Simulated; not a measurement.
# Mg2Rh: the cost of one run

Computed with an electronic-structure code (DFT PBE, scalar-relativistic, plane waves, PAW, unless a step's input says otherwise).

### 1 Starting point

It takes space group P6/mmm (No. 191, hexagonal). Conventional cell: a = 3.749 Å, b = 3.749 Å, c = 4.048 Å, α = 90.00°, β = 90.00°, γ = 120.00°. Mg (site symmetry -6m2) has 3 Mg at 2.16 Å as nearest neighbours. Around Rh (site symmetry 6/mmm) lie 12 Mg at 2.96 Å.

Coordinates:

```
Mg Rh
1.0
     3.74948    0.00000    0.00000
    -1.87474    3.24715    0.00000
     0.00000    0.00000    4.04844
Mg Rh
2 1
Direct
  0.33333 0.66667 0.50000
  0.66667 0.33333 0.50000
  0.00000 0.00000 0.00000
```

This is candidate A: AlB2 type (P6/mmm, No. 191).

(A quick probe on a coarse mesh, which set the mesh and smearing, is not shown.)

### 3 Coarse relaxation (candidate A)

File input.yaml:

```yaml
crystal:
  lattice:
    - [3.7494803568, 0.0, 0.0]
    - [-1.8747401784, 3.24714524, 0.0]
    - [0.0, 0.0, 4.0484422457]
  atoms:
    - { symbol: Mg, position: [0.3333333333, 0.6666666667, 0.5] }
    - { symbol: Mg, position: [0.6666666667, 0.3333333333, 0.5] }
    - { symbol: Rh, position: [0.0, 0.0, 0.0] }
basis:
  ecutwfc: 420
kpoints:
  mp_grid: { grid: [6, 6, 4] }
hamiltonian:
  xc: pbe
scf:
  occupations: { method: gaussian, width: 0.1 }
  lower_state_search: "off"
output:
  forces: true
  stress: true
  eigenvalues: true
relax:
  adjacent_minimum: "off"
  f_tol: 0.04
  max_steps: 70
  cell: { stress_tol: 0.4 }
```

On the command line:

```bash
dft run input.yaml --threads 1 --pin off --max-ram 2560MiB --backend cpu --events-out ev --progress --plain --runs-dir out
```

**Question.** How long does this run take on 1 thread of AMD EPYC 9B14 (Zen 4), shared host, and how much memory does it need?

About 12 s, with a peak of 0.36 GiB.
